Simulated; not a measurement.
# Mg3SnO: from a guess to a relaxed structure, part 2 of 2

Aim: relax a trial structure of Mg3SnO and see where it ends.

DFT PBE, scalar-relativistic, plane waves, PAW. The steps go on from the part before.

## (4) The same system, input altered

The input, input.yaml:

```yaml
crystal:
  lattice:
    - [4.3910583626, 0.0, 0.0]
    - [0.0, 4.3910583626, 0.0]
    - [0.0, 0.0, 4.3910583626]
  atoms:
    - { symbol: Mg, position: [0.5, 0.0, 0.0] }
    - { symbol: Mg, position: [0.0, 0.5, 0.0] }
    - { symbol: Mg, position: [0.0, 0.0, 0.5] }
    - { symbol: Sn, position: [0.5, 0.5, 0.5] }
    - { symbol: O, position: [0.0, 0.0, 0.0] }
basis:
  ecutwfc: 420
kpoints:
  mp_grid: { grid: [8, 8, 8] }
hamiltonian:
  xc: pbe
scf:
  occupations: { method: gaussian, width: 0.02 }
  max_iter: 100
output:
  forces: true
  eigenvalues: true
  stress: true
magnetization:
  spin_polarized: true
  initial_magnetization: 7
```

Run with:

```sh
$ dft run input.yaml --threads 1 --pin off --max-ram 2048MiB --backend cpu --events-out ev --progress --plain --runs-dir out
```

Output (excerpt; [...] marks lines left out):

```text
Warning: RAYON_NUM_THREADS=1 ignored (pool sized by the plan → 1); use --threads N
[...]
Pseudopotentials: kind: paw
Pseudopotential: Mg, paw, valence charge 10, recommended cutoff 420 eV (normal), Mg.paw
Pseudopotential: Sn, paw, valence charge 14, recommended cutoff 420 eV (normal), Sn.paw
Pseudopotential: O, paw, valence charge 6, recommended cutoff 420 eV (normal), O.paw
Functional definition: PBE
[...]
Crystal: 5 atoms, lattice volume = 84.666 Å³
Basis set: ecut = 420 eV, 1647 PW (Γ), exchange–correlation on 60×60×60 points (8 copies of the dense FFT grid, shifted against one another)
Bands: 35, of which v1, the nominal top of the filled ones, is band 25 counted from 1 (24 counted from 0)
Symmetry: 48 space group operations
Space group: Pm-3m (ITA 221), of the structure as read, at distance tolerance 4.4e-5 Å
Magnetic group: BNS 221.92 (UNI 1594), of the structure as read, at distance tolerance 4.4e-5 Å
k-points: 35 of 512
[...]
Starting moments: Σ|m| = 7 μB on 5 of 5 sites
[...]
WARN: the starting moments were not kept: the SCF closed with an absolute magnetisation of 2.6e-5 μB, where they sum to 7 μB in size (5 sites). That is at most 0.1 of that sum. Measured as dr2_m measures the in/out step, that magnetisation stands 2.9e-11 eV from none, at or under the [...]
SCF converged after 15 iterations
Magnetization: 0.0000 μB (25.0000 up, 25.0000 down)
Absolute magnetization: 0.0000 μB (∫|ρ↑−ρ↓|, with the PAW one-centre terms)
Spin contamination: 0.0000 ħ² per cell (⟨S²⟩ above its minimum at these occupations)
Per-site moments (μB) at R_I (Å): [(1.3972821525791016e-6, 0.90565578728625), (1.397282152227826e-6, 0.90565578728625), (1.3972821522987248e-6, 0.90565578728625), (-1.5435482627339694e-6, 1.2807906972218974), (1.5030659129160569e-6, 0.90565578728625)]
Free energy (F): -12365.715323 eV
[...]
E sigma→0 (E₀):  -12365.715113 eV
Entropy (-TS):   -0.000421 eV (-0.084 meV/atom)
Fermi energy:    9.537267 eV
[...]
--- Forces (eV/Å), atoms counted from 1 ---
  atom   1  Mg     0.00000000    -0.00000000    -0.00000000
  atom   2  Mg     0.00000000     0.00000000     0.00000000
  atom   3  Mg     0.00000000     0.00000000     0.00000000
  atom   4  Sn     0.00000000    -0.00000000     0.00000000
  atom   5  O     -0.00000000     0.00000000     0.00000000
[...]
--- Stress (GPa, compression-positive) ---
        0.029671      -0.000000       0.000000
       -0.000000       0.029671       0.000000
        0.000000       0.000000       0.029671
  P = ⅓ Tr σ = 0.0297 GPa (0.297 kbar)
--- Band table (eV; the first three rows and the last of 70) ---
[...]
```

It took 18 s on 1 thread of Arm Neoverse V1, shared host; peak memory 0.42 GiB.

## (5) Checking the result

The program finished normally, with warnings (seeded moment not kept). Its log warns: «the starting moments were not kept: the SCF closed with an absolute magnetisation of 2.6e-5 μB, where they sum to 7 μB in size (5 sites) ...»

Look at the input: magnetization.spin_polarized is true; magnetization.initial_magnetization is 7. What could go wrong: unrealistic starting moment. The run ends with a total moment of 0.00 μB. Here it did no harm, as the sound run's energy shows (within 1 meV an atom).

The way back: delete magnetization.spin_polarized and magnetization.initial_magnetization (the default then holds).

```
    run     ending  energy change  pressure (GPa)  gap (eV)  force (eV/Å)  cycles  time
 step 3  converged              0             0.0      0.00          0.00       -  19 s
altered  converged   0.0 meV/atom             0.0      0.00          0.00      15  18 s
```

With the changed spin polarisation the energy stays within 0.5 meV/atom: no moment survives, so both runs end on the same non-magnetic state.

## (6) Relaxation repeated from the relaxed cell

The input, input.yaml:

```yaml
crystal:
  lattice:
    - [4.3910583626, 0.0, 0.0]
    - [0.0, 4.3910583626, 0.0]
    - [0.0, 0.0, 4.3910583626]
  atoms:
    - { symbol: Mg, position: [0.5, 0.0, 0.0] }
    - { symbol: Mg, position: [0.0, 0.5, 0.0] }
    - { symbol: Mg, position: [0.0, 0.0, 0.5] }
    - { symbol: Sn, position: [0.5, 0.5, 0.5] }
    - { symbol: O, position: [0.0, 0.0, 0.0] }
basis:
  ecutwfc: 420
kpoints:
  mp_grid: { grid: [8, 8, 8] }
hamiltonian:
  xc: pbe
scf:
  occupations: { method: gaussian, width: 0.1 }
output:
  forces: true
  stress: true
  eigenvalues: true
relax:
  adjacent_minimum: "off"
  f_tol: 0.01
  max_steps: 80
  cell: { stress_tol: 0.05 }
```

Run with:

```sh
$ dft run input.yaml --threads 1 --pin off --max-ram 2048MiB --backend cpu --events-out ev --progress --plain --runs-dir out
```

Output (excerpt; [...] marks lines left out):

```text
Warning: RAYON_NUM_THREADS=1 ignored (pool sized by the plan → 1); use --threads N
[...]
[... 5 set-up lines as earlier in the session ...]
[...]
Crystal: 5 atoms, lattice volume = 84.666 Å³
Basis set: ecut = 420 eV, 1647 PW (Γ), exchange–correlation on 60×60×60 points (8 copies of the dense FFT grid, shifted against one another)
Bands: 30, of which v1, the nominal top of the filled ones, is band 25 counted from 1 (24 counted from 0)
[... 2 set-up lines as earlier in the session ...]
k-points: 35 of 512
[...]
  atom   3  Mg     0.00000000    -0.00000000     0.00000000
  atom   4  Sn     0.00000000    -0.00000000     0.00000000
  atom   5  O     -0.00000000    -0.00000000     0.00000000
[...]
--- Stress (GPa, compression-positive) ---
        0.024661      -0.000000       0.000000
       -0.000000       0.024661       0.000000
        0.000000       0.000000       0.024661
  P = ⅓ Tr σ = 0.0247 GPa (0.247 kbar)
--- Band table (eV; the first three rows and the last of 35) ---
[...]
--- Relaxed structure (1 steps of the walk, 1 accepted, 1 SCFs on fresh bases) ---
  F+E_penalty+E_count = -12365.71726062 eV   max|allowed force component| = 7.860e-29 eV/Å   (the final SCF, on the basis selected at the relaxed cell)
  cell:  # Å, volume = 84.6657 Å³
    - [4.3910583626, 0.0, 0.0]
    - [0.0, 4.3910583626, 0.0]
    - [0.0, 0.0, 4.3910583626]
  atoms:
    - { symbol: Mg, position: [0.5, 0.0, 0.0] }
    - { symbol: Mg, position: [0.0, 0.5, 0.0] }
    - { symbol: Mg, position: [0.0, 0.0, 0.5] }
    - { symbol: Sn, position: [0.5, 0.5, 0.5] }
    - { symbol: O, position: [0.0, 0.0, 0.0] }
```

Wall time 11 s (1 thread of Arm Neoverse V1, shared host); peak memory 0.37 GiB.

Step by step:

| step | E - E(step 1) (eV/cell) | largest force component (eV/Å) | pressure (GPa) | volume (Å³) |
| --- | --- | --- | --- | --- |
| 1 | 0.0000 | 0.0000 | 0.02 | 84.67 |
| 2 | 0.0000 | 0.0000 | 0.02 | 84.67 |

Step 1 is the start. Step 2 repeats the geometry before it on a plane-wave basis chosen anew for that cell, so its energy need not be comparable with the rows above.

|  | before | after | change |
| --- | --- | --- | --- |
| a (Å) | 4.391 | 4.391 | 0.0 % |
| b (Å) | 4.391 | 4.391 | 0.0 % |
| c (Å) | 4.391 | 4.391 | 0.0 % |
| volume (Å³/atom) | 16.93 | 16.93 | 0.0 % |
| shortest distance (Å) | 2.196 | 2.196 | 0.0 % |
| space group (0.01 Å) | Pm-3m | Pm-3m | same |

Forces and stress were held to the start's 48 operations: a distortion of lower symmetry was not tested.

## (7) Results

The summary covers parts 1 to 2. Changes of volume or cell count from the first structure of part 1.

| quantity | value |
| --- | --- |
| symmetry at the end (tolerance 0.05 Å) | space group Pm-3m (No. 221) |
| conventional cell | a = 4.391 Å, b = 4.391 Å, c = 4.391 Å, α = 90.00°, β = 90.00°, γ = 90.00° |
| volume | 16.93 Å³/atom |
| energy over the elements (uncorrected; H, N, O, F and Cl as molecules), grey Sn | -1.03 eV/atom |
| gap on the mesh | none (metal) |

The space group Pm-3m (No. 221) is kept, and the volume per atom grows by 1.5 % from the first guess. A negative formation energy is needed for stability but isn't enough; other structures and compounds were not set against it here. No finished test with a distortion of lower symmetry is shown, so the end may be a saddle point.
